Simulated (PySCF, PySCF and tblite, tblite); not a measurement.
# C₃H₂BrN₃Se: a path driven as rotation about a bond, and NMR exchange, part 2 of 2

PySCF and tblite. Atoms count from 0. The steps go on from the part before.

## (8) Shieldings, saddle of leg 1: PBE0/pcSseg-1

The job: settings as JSON, then the geometry in Å.

```
{"job": {"kind": "nmr", "xc": "PBE0", "basis": "pcSseg-1", "pop": false}, "charge": 0, "multiplicity": 1}
C     -2.562709     0.134093     0.145375
N     -1.339840     0.024218    -0.013247
C     -0.062687    -0.064905    -0.129263
N      0.597110    -0.586491    -1.115760
N      1.906012    -0.563165    -1.011187
C      2.397996    -0.038944     0.032521
Br     4.222951     0.087599     0.361710
Se     1.080659     0.643045     1.301820
H     -3.100429     1.010971    -0.210868
H     -3.139063    -0.646421     0.638898
```

The log of the run:

```text
coarse grid: 50512 points
cycle   1  E = -5253.8468379741  dE = -4.943e-01  |g| = 1.045e+00  |ddm| = 3.650e+00
cycle   2  E = -5253.6611480498  dE =  1.857e-01  |g| = 1.154e+00  |ddm| = 1.447e+00
cycle   3  E = -5253.8135590154  dE = -1.524e-01  |g| = 6.537e-01  |ddm| = 1.584e+00
cycle   4  E = -5253.9146486652  dE = -1.011e-01  |g| = 1.068e-01  |ddm| = 6.645e-01
cycle   5  E = -5253.9166138810  dE = -1.965e-03  |g| = 5.199e-02  |ddm| = 1.281e-01
cycle   6  E = -5253.9172051360  dE = -5.913e-04  |g| = 1.086e-02  |ddm| = 4.628e-02
cycle   7  E = -5253.9172171679  dE = -1.203e-05  |g| = 6.127e-03  |ddm| = 1.447e-02
cycle   8  E = -5253.9172268968  dE = -9.729e-06  |g| = 1.135e-03  |ddm| = 6.132e-03
final grid: 103496 points
cycle   9  E = -5253.9172131489  dE =  6.571e-07  |g| = 2.096e-03  |ddm| = 3.033e-03
cycle  10  E = -5253.9172093215  dE =  3.827e-06  |g| = 4.505e-03  |ddm| = 5.192e-03
cycle  11  E = -5253.9172141580  dE = -4.836e-06  |g| = 2.646e-04  |ddm| = 3.641e-03
cycle  12  E = -5253.9172141680  dE = -1.004e-08  |g| = 3.780e-05  |ddm| = 2.145e-04
cycle  13  E = -5253.9172141683  dE = -2.692e-10  |g| = 1.891e-05  |ddm| = 5.888e-05
converged SCF energy = -5253.9172141683

GIAO shielding tensors (ppm)
atom      isotropic    diamagn.    paramagn.     s11        s22        s33       span
  0 C       40.966     254.873    -213.907    -11.484     -7.890    142.271    153.755
  1 N     -166.763     332.147    -498.910   -569.598   -116.613    185.922    755.520
  2 C       31.921     251.561    -219.640      3.730     43.768     48.265     44.535
  3 N      -21.738     322.411    -344.149   -193.315     29.330     98.772    292.087
  4 N     -140.767     323.101    -463.868   -423.209    -77.871     78.780    501.989
  5 C       36.427     254.454    -218.026    -25.048     36.262     98.068    123.116
  6 Br    1959.853    3118.777   -1158.924   1352.473   1682.935   2844.151   1491.678
  7 Se    1070.365    2996.838   -1926.473    195.945   1305.119   1710.033   1514.089
  8 H       23.276      28.657      -5.381     21.350     22.692     25.785      4.436
  9 H       23.276      28.656      -5.381     21.349     22.693     25.785      4.436
```

It took 30 s on 1 thread of Arm Neoverse V2, shared host; peak memory 0.92 GiB.

Key values: HOMO -6.40 eV, LUMO -2.47 eV; dipole 5.66 D.

Orbitals, density, ELF and potential are computed afterwards from the orbital file.

Frontier orbitals at PBE0/pcSseg-1, with the share of their density that lies nearest to each atom:

```
orbital  energy (eV)                                    lies on
   HOMO        -6.40  N1, N3 about 22 % each; C5 14 %; Br6 11 %
   LUMO        -2.47                 C0 32 %; N1 23 %; Se7 18 %
```

ELF in a plane through or near 8 of the atoms.

Values, 10 rows by 14 columns:
```
0.00 0.00 0.00 0.00 0.00 0.00 0.01 0.00 0.00 0.00 0.00 0.00 0.00 0.00
0.00 0.00 0.00 0.00 0.01 0.32 0.51 0.13 0.00 0.00 0.00 0.00 0.00 0.00
0.00 0.02 0.49 0.51 0.03 0.72 0.70 0.46 0.00 0.01 0.00 0.00 0.00 0.00
0.00 0.12 0.82 0.84 0.09 0.26 0.65 0.36 0.12 0.41 0.09 0.00 0.00 0.00
0.00 0.24 0.26 0.45 0.64 0.82 0.61 0.53 0.67 0.49 0.51 0.01 0.00 0.00
0.00 0.36 0.78 0.50 0.28 0.58 0.47 0.28 0.78 0.20 0.61 0.02 0.00 0.00
0.00 0.17 0.72 0.18 0.62 0.23 0.17 0.39 0.49 0.65 0.19 0.01 0.00 0.00
0.00 0.00 0.03 0.01 0.92 0.66 0.91 0.79 0.01 0.14 0.01 0.00 0.00 0.00
0.00 0.00 0.00 0.00 0.32 0.04 0.45 0.42 0.00 0.00 0.00 0.00 0.00 0.00
0.00 0.00 0.00 0.00 0.00 0.00 0.00 0.00 0.00 0.00 0.00 0.00 0.00 0.00
```
The map spans 13.6 Å across and 8.2 Å up, centred on the molecule. Atoms in the plane (x, y in Å): C0 (2.6, 0.1), N1 (1.3, -0.1), C2 (0.1, -0.1), N3 (-0.6, -1.2), N4 (-2.0, -1.1), C5 (-2.4, 0.1), Br6 (-4.2, 0.5), Se7 (-1.0, 1.5).

log10 of the density (e/Å³) in the same plane.

Ten even steps from '0' (-4.0) to '9' (2.2):
```
0000000000111110000000000000
0000000012233221000000000000
0000111123344332100000000000
0012222233455433100000000000
0023344334566543211110000000
0133455444677643333322100000
0234566545699654444432100000
1245676655677654555543210000
1245798666666666666654310000
1245687679656676877864310000
1245666667656787977764310000
0234555567666766666654210000
0123444467777765555443210000
0022333457767754444332100000
0001222355556654332221000000
0000012344445543211110000000
0000000233334432100000000000
0000000012222221000000000000
0000000000001100000000000000
0000000000000000000000000000
```
The map spans 13.6 Å across and 8.2 Å up, centred on the molecule. Atoms in the plane (x, y in Å): C0 (2.6, 0.1), N1 (1.3, -0.1), C2 (0.1, -0.1), N3 (-0.6, -1.2), N4 (-2.0, -1.1), C5 (-2.4, 0.1), Br6 (-4.2, 0.5), Se7 (-1.0, 1.5).

On the surface of density 0.002 e/bohr³ the electrostatic potential runs from -1.83 V near N3 to 1.72 V near H9.

## (9) Shieldings, end: PBE0/pcSseg-1

The job: settings as JSON, then the geometry in Å.

```
{"job": {"kind": "nmr", "xc": "PBE0", "basis": "pcSseg-1", "pop": false}, "charge": 0, "multiplicity": 1}
C     -2.349645     0.160795     0.231972
N     -1.478096     0.205943    -0.675153
C     -0.167993     0.077168    -0.477004
N      0.696527     0.123623    -1.420316
N      1.954756    -0.017728    -1.115631
C      2.205928    -0.193944     0.136502
Br     3.948245    -0.416089     0.745530
Se     0.725782    -0.216323     1.305888
H     -3.385410     0.275823    -0.044853
H     -2.104607     0.009420     1.291430
```

The log of the run:

```text
coarse grid: 50512 points
cycle   1  E = -5253.8735698511  dE = -5.612e-01  |g| = 1.048e+00  |ddm| = 3.642e+00
cycle   2  E = -5253.7409778000  dE =  1.326e-01  |g| = 1.054e+00  |ddm| = 1.242e+00
cycle   3  E = -5253.8548485325  dE = -1.139e-01  |g| = 6.007e-01  |ddm| = 1.343e+00
cycle   4  E = -5253.9378651152  dE = -8.302e-02  |g| = 1.298e-01  |ddm| = 6.224e-01
cycle   5  E = -5253.9413971188  dE = -3.532e-03  |g| = 6.020e-02  |ddm| = 1.782e-01
cycle   6  E = -5253.9422797403  dE = -8.826e-04  |g| = 1.551e-02  |ddm| = 6.271e-02
cycle   7  E = -5253.9423230212  dE = -4.328e-05  |g| = 7.269e-03  |ddm| = 1.782e-02
cycle   8  E = -5253.9423353645  dE = -1.234e-05  |g| = 1.485e-03  |ddm| = 7.093e-03
cycle   9  E = -5253.9423358308  dE = -4.663e-07  |g| = 6.661e-04  |ddm| = 1.924e-03
final grid: 103496 points
cycle  10  E = -5253.9423427619  dE =  2.626e-07  |g| = 1.284e-03  |ddm| = 1.697e-03
cycle  11  E = -5253.9423415555  dE =  1.206e-06  |g| = 2.604e-03  |ddm| = 3.094e-03
cycle  12  E = -5253.9423431381  dE = -1.583e-06  |g| = 1.582e-04  |ddm| = 2.100e-03
cycle  13  E = -5253.9423431431  dE = -4.993e-09  |g| = 4.130e-05  |ddm| = 1.482e-04
cycle  14  E = -5253.9423431435  dE = -3.838e-10  |g| = 7.837e-06  |ddm| = 4.313e-05
converged SCF energy = -5253.9423431435

GIAO shielding tensors (ppm)
atom      isotropic    diamagn.    paramagn.     s11        s22        s33       span
  0 C       23.155     255.199    -232.044    -60.027      9.149    120.343    180.371
  1 N     -112.895     326.412    -439.307   -430.987   -133.077    225.380    656.367
  2 C       -0.177     252.412    -252.589    -24.003     -9.932     33.405     57.408
  3 N     -147.075     322.739    -469.814   -482.664    -69.066    110.506    593.169
  4 N     -135.786     322.694    -458.480   -427.783    -84.038    104.463    532.246
  5 C       11.969     254.676    -242.708    -61.491     47.830     49.568    111.059
  6 Br    1848.854    3119.113   -1270.259   1167.818   1603.486   2775.258   1607.439
  7 Se    1061.233    2998.309   -1937.076    300.173   1139.705   1743.820   1443.647
  8 H       23.955      27.842      -3.887     22.263     24.406     25.196      2.933
  9 H       23.822      31.071      -7.250     21.660     21.768     28.037      6.377
```

Run time: 25 s. Hardware: 1 thread of Arm Neoverse V2, shared host; peak memory 0.92 GiB.

Key values: HOMO -7.72 eV, LUMO -2.85 eV; dipole 4.63 D.

## (10) Kinetics and line shapes

The job: settings as JSON, then the geometry in Å.

```
{"job": {"smiles": "C=Nc1nnc(Br)[se]1", "charge": 0, "mult": 1, "motion": "rotation", "what": "imine", "atoms": [0, 1], "drives": [{"terms": [["t", [8, 0, 1, 2], 0.5], ["t", [9, 0, 1, 2], 0.5]], "by": 180, "n": 12}], "study": "path", "level": {"kind": "nmr", "xc": "PBE0", "basis": "pcSseg-1"}, "fields": [80, 360, 400], "first": 4, "seed": 828, "kind": "path"}, "charge": 0, "multiplicity": 1}
C     -2.407222     0.055321     0.021223
N     -1.387440    -0.313891     0.664365
C     -0.116930    -0.131450     0.258741
N      0.335311    -0.253500    -0.946161
N      1.633550    -0.163481    -1.090740
C      2.299978     0.039399    -0.015850
Br     4.149088     0.217931    -0.017269
Se     1.244361     0.132585     1.583614
H     -2.367028     0.637936    -0.897762
H     -3.374784    -0.216195     0.417312
```

The log of the run:

```text
stationary points (kcal/mol above the start)
  n  kind          group   xTB      DFT    lowest mode
  0  minimum      C1       0.00     0.00      71.6
  1  saddle       Cs       7.80    17.70    -301.4
  2  minimum      Cs       0.01     1.65      49.8

GFN2-xTB energies: T/K, barrier G, reaction G (kcal/mol), k forward, k back (1/s)
 150.00     6.77    -0.20        426        438
 200.00     6.78    -0.19   1.63e+05      2e+05
 250.00     6.78    -0.19   6.11e+06   8.32e+06
 298.15     6.79    -0.19   6.55e+07   9.55e+07
 350.00     6.80    -0.19   4.15e+08   6.37e+08
 400.00     6.81    -0.18   1.59e+09   2.52e+09
 500.00     6.84    -0.18   1.06e+10   1.77e+10

PBE0/pcSseg-1 + D3(BJ) energies: T/K, barrier G, reaction G (kcal/mol), k forward, k back (1/s)
 150.00    16.67     1.44   1.61e-12   4.03e-10
 200.00    16.68     1.44   2.48e-06   0.000188
 250.00    16.68     1.45     0.0135      0.499
 298.15    16.69     1.45       3.63         84
 350.00    16.70     1.45        273   4.42e+03
 400.00    16.71     1.46    6.2e+03   7.73e+04
 500.00    16.74     1.46      5e+05   4.33e+06
```

Barriers by level (kcal/mol; entropies in cal/(mol K)). Zero-point and thermal terms come from xTB in every row. ΔG‡ leaves symmetry out; the rate counts one path; effective ΔG‡, where given, is the barrier that would give that rate by Eyring's equation alone:

```
                 level    ΔE‡  with zero-point    ΔH‡   ΔS‡  ΔG‡ (298 K)  ΔE of reaction  k at 298 K (1/s)  effective ΔG‡
              GFN2-xTB   7.81             6.74   6.71  -0.3         6.79            0.01           6.6e+07           6.79
PBE0/pcSseg-1 + D3(BJ)  17.71            16.64  16.61  -0.3        16.69            1.65               3.6          16.69
```

Sites that the driver pairs across this motion, and where their lines would merge (no couplings; faster rotations or exchange between molecules can average them sooner):

```
  nucleus        sites: shielding (ppm)  proton frequency (MHz)  spread (Hz)  coalescence (K)  lines at 298 K
$^{77}$Se     Se7: 981; Se7 (end): 1061                     400         6140        not given               –
 $^{15}$N   N3: -97.7; N3 (end): -147.1                     400         2005        not given               –
 $^{13}$C      C0: 27.4; C0 (end): 23.2                     400          432        not given               –
 $^{13}$C      C5: 14.5; C5 (end): 12.0                     400          251        not given               –
  $^{1}$H    H9: 24.30; H9 (end): 23.82                     400          191        not given               –
  $^{1}$H    H8: 23.62; H8 (end): 23.95                     400          135        not given               –
 $^{15}$N  N1: -110.2; N1 (end): -112.9                     400          107        not given               –
 $^{15}$N  N4: -138.2; N4 (end): -135.8                     400           96        not given               –
```

A dash: the driver gave no coalescence for this row (it judged the minor form too scarce).

Rows that set an atom against itself at the end compare its shielding in the two forms.

## (11) Summary of results

What follows sums up all 2 parts.

| quantity | value |
| --- | --- |
| barrier (PBE0/pcSseg-1 + D3(BJ)) | ΔE‡ 17.7, ΔG‡(298 K) 16.7 kcal/mol |
| barrier (GFN2-xTB) | ΔE‡ 7.8 kcal/mol |
| rate at 298 K | 3.6 s⁻¹ |
| end of the path | 1.6 kcal/mol from the start (xTB finds it level with the start) |

In words: The saddle has a nearly straight angle, C0–N1–C2 (178°), which it lacks at the start: the motion passes through an in-plane inversion or a T-shaped form rather than a plain rotation or pyramidal inversion. DFT puts the top 17.7 kcal/mol above the start (xTB: 7.8); the rate from the DFT barrier is 3.6 s⁻¹ at 298 K. An error of 1.4 kcal/mol changes that rate tenfold. It was not proven that each saddle links the two ends.
